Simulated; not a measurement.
This script makes a scan of the bond length of AlBr with the program's Python interface.

`albr.xyz`
```text
2

Al    0.00000    0.00000    0.00000
Br    0.00000    0.00000    2.31000
```

`scan_albr.py`:
```python
import dft as az
from ase.data import atomic_masses, atomic_numbers
import numpy as np

molecule = az.Crystal.molecule_from_extxyz('albr.xyz')

symbols = [site.symbol for site in molecule.cartesian_sites]
start = np.array([site.position_ang for site in molecule.cartesian_sites])
axis = (start[1] - start[0]) / np.linalg.norm(start[1] - start[0])
moving = [1]
lengths, energies = [2.033, 2.125, 2.218, 2.31, 2.402, 2.495, 2.587, 2.726], []
for length in lengths:
    xyz = start.copy()
    xyz[moving] += (length - np.linalg.norm(start[1] - start[0])) * axis
    point = az.Crystal.molecule()
    for symbol, xyz in zip(symbols, xyz):
        point = point.atom(symbol, xyz.tolist())
    job = (
        point.calculation()
        .basis(gaussian='def2-SVP')
        .correlation('ccsd_t')
        .scf(lower_state_search='light')
    )
    rep = job.run(threads=1, backend='cpu').report
    energies.append(rep['free_energy_ev'])
    print(f'r = {length:6.3f} A  E = {energies[-1]:.5f} eV  <S^2> = {abs(rep["mean_field"]["state"]["spin_squared"]):.3f}')

fit = np.polynomial.Polynomial.fit(lengths, np.array(energies) - min(energies), 4).convert()
roots = [r.real for r in fit.deriv().roots() if abs(r.imag) < 1e-9 and fit.deriv(2)(r.real) > 0]
r_e = min(roots, key=lambda r: abs(r - lengths[int(np.argmin(energies))]))
print(f'minimum of the fit at {r_e:.4f} A, force constant {fit.deriv(2)(r_e):.2f} eV/A^2')
m1, m2 = (atomic_masses[atomic_numbers[s]] for s in symbols)
mu = m1 * m2 / (m1 + m2)
print(f'harmonic wavenumber {521.4709 * np.sqrt(fit.deriv(2)(r_e) / mu):.0f} 1/cm, rotational constant {16.857629 / (mu * r_e ** 2):.4f} 1/cm')
```

From its runs, with one value withheld:

| r (Å) | E less the lowest row shown (eV) |
| --- | --- |
| 2.033 | 0.6447 |
| 2.125 | 0.2502 |
| 2.218 | 0.0533 |
| 2.310 | 0.0000 |
| 2.402 | ? |
| 2.495 | 0.1560 |
| 2.587 | 0.3114 |

What is the missing energy at 2.402 Å?

A cubic in 1/r through the 6 rows shown, E = -2.5332 +88.0102/r -365.9056/r² +406.8356/r³ (eV, Å), gives 0.0438 eV at 2.402 Å. The run gave 0.0440 eV, a miss of 0.2 meV.

These settings explore the input space; basis and method may be short of convergence. The basis set is modest, and single-reference methods fail as a bond breaks. The orbitals are restricted, so S² is zero by construction. S² is that of the Hartree-Fock reference. The spin state was assumed, and another may lie lower. Wall time of the script: 5.1 s on 1 thread of Arm Neoverse V2, on a shared host, peak memory 0.17 GiB.
